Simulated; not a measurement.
# TlCo2Hg2 (element-swapped structure): how the settings move a single-point run, part 2 of 3

Aim: see which settings change the result for TlCo2Hg2 (element-swapped structure), by how much, and at what cost.

Reference level DFT r2SCAN, plane waves, PAW, scalar-relativistic, no spin polarisation.

### Step 5. Changing settings: spin_polarized true

Contents of input.yaml:

```yaml
crystal:
  lattice:
    - [0.0, 3.826064, 0.0]
    - [3.826064, 0.0, 0.0]
    - [1.913032, 1.913032, -6.625299]
  atoms:
    - { symbol: Hg, position: [0.3474, 0.3474, 0.3052] }
    - { symbol: Hg, position: [0.6526, 0.6526, 0.6948] }
    - { symbol: Tl, position: [0.0, 0.0, 0.0] }
    - { symbol: Co, position: [0.75, 0.25, 0.5] }
    - { symbol: Co, position: [0.25, 0.75, 0.5] }
  symmetry: { tolerance: 0.0003 }
kpoints:
  mp_grid: { grid: [5, 5, 5], shift: [0, 0, 0] }
magnetization:
  spin_polarized: true
scf:
  occupations: { method: fermi_dirac, width: 0.0163 }
hamiltonian:
  pseudopotentials: { kind: paw }
  xc: r2scan
basis:
  ecutwfc: 500
output:
  forces: true
  stress: true
  eigenvalues: true
  write_density: true
  write_potential: true
  elf: true
  volumetric_format: npy
```

Command:

```bash
$ dft run input.yaml --threads 1 --pin off --max-ram 2560MiB --backend cpu --events-out ev --progress --plain --runs-dir out
```

What it wrote:

```text
Warning: RAYON_NUM_THREADS=1 ignored (pool sized by the plan → 1); use --threads N
Engine: dft, aarch64-unknown-linux-gnu
Pseudopotentials: kind: paw
Pseudopotential: Hg, paw, valence charge 20, recommended cutoff 500 eV (meta_gga), Hg.paw
Pseudopotential: Tl, paw, valence charge 13, recommended cutoff 500 eV (meta_gga), Tl.paw
Pseudopotential: Co, paw, valence charge 17, recommended cutoff 500 eV (meta_gga), Co.paw
Functional definition: r2SCAN
  parameter k0 = 0.174
  parameter k1 = 0.065
  parameter a1 = 4.9479
  exchange = r2scan_x(k0 = k0, k1 = k1, a1 = a1)
  correlation = r2scan_c
Crystal: 5 atoms, lattice volume = 96.986 Å³
Basis set: ecut = 500 eV, 2437 PW (Γ), exchange–correlation on 120×120×216 points (64 copies of the dense FFT grid, shifted against one another)
Bands: 53, of which v1, the nominal top of the filled ones, is band 44 counted from 1 (43 counted from 0)
Symmetry: 16 space group operations
Space group: I4/mmm (ITA 139), of the structure as read, at distance tolerance 1.4e-3 Å
k-points: 18 of 125
Non-local potential: Hg, projectors of the file, l = 0: 3, l = 1: 2, l = 2: 2, l = 3: 1
Non-local potential: Tl, projectors of the file, l = 0: 2, l = 1: 2, l = 2: 2, l = 3: 1
Non-local potential: Co, projectors of the file, l = 0: 3, l = 1: 2, l = 2: 3, l = 3: 1
PAW form: soft (Blöchl's): semilocal exchange-correlation on the pseudo side does not see the compensation charge
PAW frozen core: Hg, regenerated for the run's functional (the file was generated under x = pbe(κ = 0.804, μ = 0.2195149727645171), c = pbe(β = 0.06672455060314922))
PAW frozen core: Tl, regenerated for the run's functional (the file was generated under x = pbe(κ = 0.804, μ = 0.2195149727645171), c = pbe(β = 0.06672455060314922))
PAW frozen core: Co, regenerated for the run's functional (the file was generated under x = pbe(κ = 0.804, μ = 0.2195149727645171), c = pbe(β = 0.06672455060314922))
PAW one-centre angular grid: Hg, 590 points (default); XC on 160 Gauss nodes
PAW one-centre angular grid: Tl, 590 points (default); XC on 160 Gauss nodes
PAW one-centre angular grid: Co, 590 points (default); XC on 160 Gauss nodes
Initial density: superposition of atomic densities (chi_scale 0.1, normalization cell, long waves kept (reshape's long-wave potential 0.08 eV rms))
Initial wavefunctions: pseudopotential atomic-orbital guess
Functional: x = r2scan, c = r2scan; τ floored in thin density (d = 2e-4 eV/Å³)
SCF iter   1: F=—  HF=-49379.478203 eV  |F-HF|=—  |Δ(HF+E_count)|=         —  Δρ=1.42e-1 (↑1.42e-1 ↓1.42e-1)  dr2=8.71e1  dr2_τ=2.68e-1  dr2_m=0.00e0  M=0.000 μB ∫|m|=0.000 μB  β_m=0.30  ethr=3.10e-3  ⟨swp⟩=6.2  Hψ=3345  notcnv=0
preconditioner: auto → Resta (q_TF=auto, 2.679 Å⁻¹)  ε∞=8.2  [insulator: Δε(μ)=0.240 eV  Ē_g=10.411 eV  σ=0.016 eV  W_gap=0.78  n_scr=32 (ndim 8)  ℏωp=28.0 eV  f_vac=0.000  D(μ)=2.69/eV (n_scr^D=20)  ε∞_Penn≈8.2]
spin=Collinear: Resta preconditioning applied to the charge; magnetization (m = ρ↑ − ρ↓) channel mixes plain (no charge-response kernel on spin).
SCF iter   2: F=—  HF=-49373.892001 eV  |F-HF|=—  |Δ(HF+E_count)|=    5.59e0  Δρ=1.10e-1 (↑1.10e-1 ↓1.10e-1)  dr2=3.10e1  dr2_τ=1.02e-1  dr2_m=0.00e0  M=0.000 μB ∫|m|=0.000 μB  β_m=0.24  ethr=3.10e-3  ⟨swp⟩=3.7  Hψ=2214  notcnv=0  defer=65
preconditioner: auto → Kerker (q_TF=auto, 2.679 Å⁻¹)  [metal: Δε(μ)=0.016 eV  Ē_g=10.319 eV  σ=0.016 eV  W_gap=0.23  n_scr=32 (ndim 8)  ℏωp=28.0 eV  f_vac=0.000  D(μ)=9.00/eV (n_scr^D=120)]
spin=Collinear: Kerker preconditioning applied to the charge; magnetization (m = ρ↑ − ρ↓) channel mixes plain (no charge-response kernel on spin).
SCF iter   3: F=—  HF=-49371.488984 eV  |F-HF|=—  |Δ(HF+E_count)|=    2.40e0  Δρ=2.41e-2 (↑2.41e-2 ↓2.41e-2)  dr2=4.87e0  dr2_τ=1.66e-2  dr2_m=0.00e0  M=0.000 μB ∫|m|=0.000 μB  β_m=0.35  ethr=3.10e-3  ⟨swp⟩=3.1  Hψ=2059  notcnv=0  defer=50
SCF iter   4: F=—  HF=-49370.843757 eV  |F-HF|=—  |Δ(HF+E_count)|=   6.45e-1  Δρ=3.02e-2 (↑3.02e-2 ↓3.02e-2)  dr2=2.46e0  dr2_τ=1.69e-2  dr2_m=0.00e0  M=0.000 μB ∫|m|=0.000 μB  β_m=0.39  ethr=3.10e-3  ⟨swp⟩=2.2  Hψ=1527  notcnv=0  defer=61
SCF iter   5: F=—  HF=-49370.810924 eV  |F-HF|=—  |Δ(HF+E_count)|=   3.28e-2  Δρ=2.17e-2 (↑2.17e-2 ↓2.17e-2)  dr2=1.41e0  dr2_τ=1.32e-2  dr2_m=0.00e0  M=0.000 μB ∫|m|=0.000 μB  β_m=0.69  ethr=2.83e-3  ⟨swp⟩=2.0  Hψ=1200  notcnv=0  defer=52
SCF iter   6: F=—  HF=-49366.904717 eV  |F-HF|=—  |Δ(HF+E_count)|=    3.91e0  Δρ=1.81e-1 (↑1.10e-1 ↓1.81e-1)  dr2=6.04e0  dr2_τ=2.32e-1  dr2_m=1.86e1  M=6.136 μB ∫|m|=6.136 μB  ethr=1.62e-3  ⟨swp⟩=2.0  Hψ=1004  notcnv=0  defer=55
Mixer restart at iter 6: flushing history
SCF iter   7: F=—  HF=-49371.492797 eV  |F-HF|=—  |Δ(HF+E_count)|=         —  Δρ=3.88e-2 (↑3.59e-2 ↓3.88e-2)  dr2=4.94e0  dr2_τ=2.90e-2  dr2_m=1.56e-1  M=3.982 μB ∫|m|=4.206 μB  β_m=0.69  ethr=1.62e-3  ⟨swp⟩=4.3  Hψ=3685  notcnv=0  defer=60
SCF iter   8: F=—  HF=-49372.990409 eV  |F-HF|=—  |Δ(HF+E_count)|=    1.50e0  Δρ=1.26e-1 (↑3.80e-2 ↓1.26e-1)  dr2=1.79e1  dr2_τ=6.28e-2  dr2_m=2.00e0  M=2.435 μB ∫|m|=2.786 μB  β_m=0.31  ethr=1.62e-3  ⟨swp⟩=3.0  Hψ=4176  notcnv=0  defer=115  recentre
SCF iter   9: F=—  HF=-49371.438902 eV  |F-HF|=—  |Δ(HF+E_count)|=    1.55e0  Δρ=2.56e-2 (↑2.56e-2 ↓2.30e-2)  dr2=2.00e0  dr2_τ=8.55e-3  dr2_m=8.79e-2  M=3.672 μB ∫|m|=3.925 μB  β_m=0.28  ethr=1.62e-3  ⟨swp⟩=3.0  Hψ=4113  notcnv=0  defer=114
[... 21 lines left out ...]
SCF 1 converged in 30 iterations: F = -49371.730039 eV  dr2 = 1.57e-9
Symmetry: 4 space group operations
k-points: 27 of 125 (time reversal used)
Initial density: read from a saved state, or passed on in memory by an earlier SCF of this step, an earlier step, the calling program or the single point that the run made first
Initial wavefunctions: those read from a saved state, or passed on in memory by an earlier step or the calling program
[... 2 lines left out ...]
preconditioner: auto → Kerker (q_TF=auto, 2.679 Å⁻¹)  [metal: Δε(μ)=0.042 eV  Ē_g=10.595 eV  σ=0.016 eV  W_gap=0.43  n_scr=32 (ndim 8)  ℏωp=28.0 eV  f_vac=0.000  D(μ)=3.97/eV (n_scr^D=32)]
spin=Collinear: Kerker preconditioning applied to the charge; magnetization (m = ρ↑ − ρ↓) channel mixes plain (no charge-response kernel on spin).
[... 3 lines left out ...]
this SCF's setup event announced max_iter 4: a cap that the engine derives, which gives way to 170 iterations because this look along open shells stands lower than the state that it set out from. From here on the SCF can send more iterations than it announced.
[... 2 lines left out ...]
SCF iter   7: F=-49371.745907 eV  HF=-49371.745907 eV  |F-HF|=1.17e-9  |Δ(HF+E_count)|=   1.51e-8  Δρ=8.40e-7 (↑8.40e-7 ↓6.30e-7)  dr2=1.07e-9  dr2_τ=2.88e-11  dr2_m=7.15e-11  M=3.169 μB ∫|m|=3.645 μB  ethr=8.32e-11  ⟨swp⟩=1.0  Hψ=7914  notcnv=0
SCF iter   8: F=-49371.745907 eV  HF=-49371.745907 eV  |F-HF|=1.17e-9  |Δ(HF+E_count)|=  7.28e-12  Δρ=8.42e-7 (↑8.42e-7 ↓6.35e-7)  dr2=1.08e-9  dr2_τ=2.95e-11  dr2_m=7.18e-11  M=3.169 μB ∫|m|=3.645 μB  ethr=1.24e-12  ⟨swp⟩=1.0  Hψ=9310  notcnv=0
SCF 2 converged in 8 iterations: F = -49371.745907 eV  dr2 = 1.08e-9
iter 1 solved again at ethr=1.25e-12 eV; its pass at ethr=3.10e-3 eV (dr2=1.09e-9 eV) is discarded
SCF iter   1: F=-49371.745907 eV  HF=-49371.745907 eV  |F-HF|=1.16e-9  |Δ(HF+E_count)|=         —  Δρ=8.43e-7 (↑8.43e-7 ↓6.36e-7)  dr2=1.08e-9  dr2_τ=2.96e-11  dr2_m=7.18e-11  M=3.169 μB ∫|m|=3.645 μB  β_m=0.30  ethr=1.25e-12  ⟨swp⟩=2.0  Hψ=11523  notcnv=0
preconditioner: auto → Kerker (q_TF=auto, 2.679 Å⁻¹)  [metal: Δε(μ)=0.006 eV  Ē_g=10.605 eV  σ=0.016 eV  W_gap=0.09  n_scr=32 (ndim 8)  ℏωp=28.0 eV  f_vac=0.000  D(μ)=1.47/eV (n_scr^D=2)]
spin=Collinear: Kerker preconditioning applied to the charge; magnetization (m = ρ↑ − ρ↓) channel mixes plain (no charge-response kernel on spin).
SCF iter   2: F=-49371.745907 eV  HF=-49371.745907 eV  |F-HF|=9.75e-10  |Δ(HF+E_count)|=  1.89e-10  Δρ=9.02e-7 (↑2.62e-7 ↓9.02e-7)  dr2=1.35e-9  dr2_τ=6.30e-12  dr2_m=1.81e-10  M=3.169 μB ∫|m|=3.645 μB  ethr=1.25e-12  ⟨swp⟩=8.4  Hψ=14232  notcnv=0
SCF 3 converged in 2 iterations: F = -49371.745907 eV  dr2 = 1.35e-9
Symmetry: 2 space group operations
k-points: 39 of 125 (time reversal used)
iter 1 solved again at ethr=1.55e-12 eV; its pass at ethr=1.15e-6 eV (dr2=1.35e-9 eV) is discarded
SCF iter   1: F=-49371.745907 eV  HF=-49371.745907 eV  |F-HF|=9.75e-10  |Δ(HF+E_count)|=         —  Δρ=9.02e-7 (↑2.62e-7 ↓9.02e-7)  dr2=1.35e-9  dr2_τ=6.30e-12  dr2_m=1.81e-10  M=3.169 μB ∫|m|=3.645 μB  ethr=1.55e-12  ⟨swp⟩=1.0  Hψ=16832  notcnv=0
spin=Collinear: Kerker preconditioning applied to the charge; magnetization (m = ρ↑ − ρ↓) channel mixes plain (no charge-response kernel on spin).
SCF iter   2: F=-49371.567111 eV  HF=-49371.756313 eV  |F-HF|=1.89e-1  |Δ(HF+E_count)|=   1.04e-2  Δρ=1.03e-2 (↑5.02e-3 ↓1.03e-2)  dr2=2.08e-1  dr2_τ=5.64e-4  dr2_m=6.71e-3  M=3.212 μB ∫|m|=3.696 μB  ethr=1.15e-6  ⟨swp⟩=1.0  Hψ=18799  notcnv=0
SCF iter   3: F=-49371.741962 eV  HF=-49371.742729 eV  |F-HF|=7.66e-4  |Δ(HF+E_count)|=   1.36e-2  Δρ=5.57e-4 (↑5.57e-4 ↓4.67e-4)  dr2=9.10e-4  dr2_τ=1.24e-5  dr2_m=9.69e-5  M=3.145 μB ∫|m|=3.630 μB  ethr=1.15e-6  ⟨swp⟩=1.0  Hψ=12682  notcnv=0
SCF iter   4: F=-49371.745884 eV  HF=-49371.745908 eV  |F-HF|=2.47e-5  |Δ(HF+E_count)|=   3.18e-3  Δρ=1.17e-4 (↑5.59e-5 ↓1.17e-4)  dr2=2.71e-5  dr2_τ=6.82e-8  dr2_m=9.22e-7  M=3.168 μB ∫|m|=3.644 μB  ethr=1.15e-6  ⟨swp⟩=1.0  Hψ=9014  notcnv=0
an SCF along what the orbitals of the run's state read of its open shells (or to have them read: on a GPU, or by another smearing), with 14 of the crystal's symmetry operations given up (39 k-points in place of 18), reached no lower state that the run goes on to. This is no proof of a minimum
SCF converged after 2 iterations
Stability not told: the lowest value that the SCF's own minimisation read on its close, 7.7e-2 (residual 1.7e-3), is positive but too near zero to vouch for directions that it does not look along: no lower mode is shown, and none is ruled out
Magnetization: 3.1692 μB (45.0846 up, 41.9154 down)
Absolute magnetization: 3.6500 μB (∫|ρ↑−ρ↓|, with the PAW one-centre terms)
Spin contamination: 0.1875 ħ² per cell (⟨S²⟩ above its minimum at these occupations)
Per-site moments (μB) at R_I (Å): [(0.040152108768016455, 0.9519156845647835), (0.04015210876801669, 0.9519156845647836), (-0.01026349934388504, 1.393250958956555), (1.6027828788718785, 0.9519156845647835), (1.6027828788718783, 0.9519156845647835)]
Free energy (F): -49371.745907 eV
Harris-Foulkes:  -49371.745907 eV  (|F-HF|=9.75e-10)
Internal energy: -49371.744616 eV  (E = F + TS)
E sigma→0 (E₀):  -49371.745261 eV
Entropy (-TS):   -0.001291 eV (-0.258 meV/atom)
Fermi energy:    14.543030 eV
--- Per-component energies (eV) ---
  E_band       = -1480.084744
  E_kinetic    = 2467.153324
  E_local      = -16539.399116  (includes V_loc(G=0)·N_el)
  E_nonlocal   = 1398.895671
  E_hartree    = 7278.352000
  E_xc         = -954.249114
  E_vxc        = -1201.489689  (∫ρ·V_xc dr)
  E_paw        = -33197.999588  (= ΣΔE_a)
  E_vpaw       = -2243.611669  (= ΣTr[D̂ρ^β])
  E_aug_tail   = 0.000865  (compensation charges beyond the density's cutoff)
  E_vtau       = 81.657755  (kinetic-family band-sum trace: ∫τ·v_τ [+ j·A + Jᵃ·Aᵃ] dr)
  E_ewald      = -9824.650150
  E_core_change = 0.151493  (= ΣΔE_core)
  E_smearing   = -0.001291  (= −TS)
  E_closure    = -0.000000  (closes the sum)
  Σ components = -49371.745907   (vs F -49371.745907, Δ=0.00e0)
--- Forces (eV/Å), atoms counted from 1 ---
  atom   1  Hg     0.08269804     0.00000000     6.25373830
  atom   2  Hg     0.08269804     0.00000000    -6.25373830
  atom   3  Tl    -0.00691730     0.00000000     0.00000000
  atom   4  Co    -0.07922031     0.00000000     0.12743236
  atom   5  Co    -0.07922031     0.00000000    -0.12743236
  max |Σ_I F_I| component: 3.82e-5 eV/Å
--- Stress (GPa, compression-positive) ---
       25.681143       0.000000       0.000000
        0.000000      25.654780       0.000000
        0.000000       0.000000      25.597532
  P = ⅓ Tr σ = 25.6445 GPa (256.445 kbar)
--- Band table (eV; the first three rows and the last of 54) ---
  k-point 0 ↑: bands = ["-103.7005", "-103.7000", "-85.1709", "-85.1586", "-51.5671", "-51.5612", "-51.5466", "-51.5443", "-51.5418", "-51.5405", "-47.2684", "-47.2112", "-47.1455", "-47.0842", "-46.8110", "-46.7998", "2.7528", "2.8547", "2.9460", "2.9498", "2.9892", "4.4878", "5.5158", "5.7674", "5.7938", "5.9159", "5.9305", "5.9886", "5.9986", "6.0673", "6.0906", "6.6143", "8.0484", "8.1000", "11.0782", "11.4087", "11.5244", "11.7919", "11.9919", "12.0328", "12.2126", "12.6292", "12.7430", "13.3815", "17.1933", "17.2099", "18.1093", "18.8920", "18.9212", "19.4598", "22.2578", "22.7149", "23.1694"]
  k-point 1 ↑: bands = ["-103.7005", "-103.7000", "-85.1709", "-85.1586", "-51.5671", "-51.5612", "-51.5466", "-51.5444", "-51.5417", "-51.5405", "-47.2684", "-47.2112", "-47.1455", "-47.0842", "-46.8110", "-46.7998", "2.7519", "2.8543", "2.9460", "2.9498", "2.9896", "4.6264", "5.5229", "5.7490", "5.7881", "5.8912", "5.9058", "5.9932", "6.0061", "6.0922", "6.1155", "6.6202", "7.0451", "8.8855", "11.1457", "11.5243", "11.5637", "11.8209", "12.0300", "12.0325", "12.4232", "12.6269", "12.7444", "13.3815", "16.7655", "16.7819", "17.3202", "19.6284", "19.6548", "19.8337", "21.7436", "22.6513", "23.3936"]
  k-point 2 ↑: bands = ["-103.7005", "-103.7000", "-85.1709", "-85.1586", "-51.5671", "-51.5612", "-51.5466", "-51.5446", "-51.5416", "-51.5404", "-47.2684", "-47.2112", "-47.1455", "-47.0842", "-46.8110", "-46.7998", "2.7505", "2.8535", "2.9460", "2.9498", "2.9903", "4.9815", "5.5351", "5.6897", "5.7779", "5.8610", "5.8754", "5.9843", "6.0308", "6.1231", "6.1468", "6.2172", "6.6296", "9.2343", "11.1969", "11.5241", "11.7261", "11.8704", "12.0295", "12.0602", "12.6230", "12.7347", "13.3054", "13.3815", "15.9091", "16.3216", "16.3350", "20.3679", "20.9177", "20.9346", "21.4046", "22.5904", "23.0529"]
  k-point 26 ↓: bands = ["-103.6566", "-103.6566", "-82.5648", "-82.5635", "-51.5050", "-51.5048", "-51.4925", "-51.4925", "-51.4893", "-51.4889", "-44.5927", "-44.5860", "-44.5149", "-44.5092", "-44.4707", "-44.4680", "2.7923", "2.8438", "2.8491", "2.9798", "3.0731", "5.3965", "5.5079", "5.6989", "5.8270", "6.0784", "6.1789", "6.2010", "6.2480", "6.4865", "6.5854", "8.3017", "9.3224", "9.9689", "11.9774", "12.0807", "13.1213", "13.3888", "13.4286", "13.9265", "13.9878", "14.6822", "14.7650", "14.8384", "15.3877", "15.5476", "15.6810", "16.2203", "16.3225", "19.1525", "19.4807", "19.5842", "20.0119"]
```

It took 12 min on 1 thread of Arm Neoverse V2, shared host; peak memory 1.5 GiB.

Changing the spin polarisation moves the energy by -199.0 meV/atom, and the pressure goes from 21.2 to 25.6 GPa, the absolute moment goes from 0.00 to 3.65 μB and the largest force goes from 5.67 to 6.25 eV/Å. The runs ended in different states; this one is the lower. Its first SCF ended 0.016 eV higher; the search for a lower state found the one reported.

(Continued in part 3 of 3.)
